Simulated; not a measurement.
# Si: what a guessed cell relaxes into

Aim: relax a trial structure of Si and see where it ends.

Computed with an electronic-structure code (DFT PBE, scalar-relativistic, plane waves, PAW, unless a step's input says otherwise).

## Step 1: Starting point

Symmetry: Pmmm, No. 47, orthorhombic system. The conventional cell has a = 1.978 Å, b = 3.153 Å, c = 14.000 Å, α = 90.00°, β = 90.00°, γ = 90.00°. Around Si (site symmetry mmm) lie 2 Si at 1.98 Å.

Structure file:

```
CELL_PARAMETERS angstrom
1.97767 0.00000 0.00000
0.00000 3.15260 0.00000
0.00000 0.00000 14.00000
ATOMIC_POSITIONS crystal
Si 0.50000 0.50000 0.50000
```

A structure generator made this guess: random sheet by layer group and Wyckoff sites. The dimensions are guesses.

It is a sheet, periodic along a and b, with vacuum along c; volumes and pressures of the box carry no meaning, and space groups named for it are those of the box.

## Step 2: The guess as it stands, on a coarse mesh

input.yaml reads:

```yaml
crystal:
  lattice:
    - [1.977674, 0.0, 0.0]
    - [0.0, 3.152596, 0.0]
    - [0.0, 0.0, 14.0]
  atoms:
    - { symbol: Si, position: [0.5, 0.5, 0.5] }
  periodic: [true, true, false]
basis:
  ecutwfc: 420
kpoints:
  mp_grid: { grid: [8, 6, 1] }
hamiltonian:
  xc: pbe
scf:
  occupations: { method: gaussian, width: 0.1 }
  lower_state_search: "off"
output:
  forces: true
  stress: true
  eigenvalues: true
```

Started as:

```sh
dft run input.yaml --threads 1 --pin off --max-ram 2048MiB --backend cpu --events-out ev --progress --plain --runs-dir out
```

Output, cut to the lines that bear on the results:

```text
Warning: crystal.periodic: the lattice vector that does not repeat stood 0.000° off the slab's normal, 14.000 Å along it as the deck builds it. The run solves the slab on a vector along the normal, 23.800 Å long, with every atom where it was (on the deck's vector they left 14.00 Å outside [...]
Warning: RAYON_NUM_THREADS=1 ignored (pool sized by the plan → 1); use --threads N
[...]
Pseudopotentials: kind: paw
Pseudopotential: Si, paw, valence charge 4, recommended cutoff 420 eV (normal), Si.paw
Functional definition: PBE
[...]
Crystal: 1 atoms, lattice volume = 148.388 Å³
Basis set: ecut = 420 eV, 2931 PW (Γ), exchange–correlation on 30×48×320 points (8 copies of the dense FFT grid, shifted against one another)
Bands: 6, of which v1, the nominal top of the filled ones, is band 2 counted from 1 (1 counted from 0)
Symmetry: 8 space group operations
[...]
SCF iter   1: F=—  HF=-633.752721 eV  |F-HF|=—  |Δ(HF+E_count)|=         —  Δρ=1.38e-3  dr2=2.52e-3  ethr=1.77e-3  ⟨swp⟩=9.3  Hψ=1762  notcnv=0
[...]
SCF iter   6: F=-633.753835 eV  HF=-633.753835 eV  |F-HF|=1.33e-9  |Δ(HF+E_count)|=   1.56e-8  Δρ=1.73e-6  dr2=4.15e-9  ethr=5.42e-10  ⟨swp⟩=8.9  Hψ=988  notcnv=0
[...]
SCF converged after 6 iterations
Free energy (F): -633.753835 eV
[...]
E sigma→0 (E₀):  -633.753719 eV
Entropy (-TS):   -0.000231 eV (-0.231 meV/atom)
Fermi energy:    -4.938148 eV
[...]
--- Forces (eV/Å), atoms counted from 1 ---
  atom   1  Si     0.00000000     0.00000000     0.00000000
[...]
--- 2D stress c σ (N/m, compression-positive) ---
       22.545632       0.000000       0.000000
        0.000000      -1.676366       0.000000
        0.000000       0.000000       0.000000
  P = ½ c Tr σ = 10.4346 N/m
--- Band table (eV; the first three rows and the last of 20) ---
  k-point 0: bands = ["-16.4560", "-7.9637", "-3.1912", "-1.5739 (-1.5739°)", "-0.2522", "0.3929"]
[...]
  ° read free of the cell's end (the report's vacuum.weakly_bound_levels)
```

It took 3.5 s on 1 thread of Intel Xeon Platinum 8259CL at 2.50GHz (Skylake/Cascade Lake), shared host; peak memory 0.38 GiB.

Read-out: largest force 0.00 eV/Å, gap on this mesh none (metal). A cheap, loose relaxation comes first.

(Continued in part 2 of 3.)
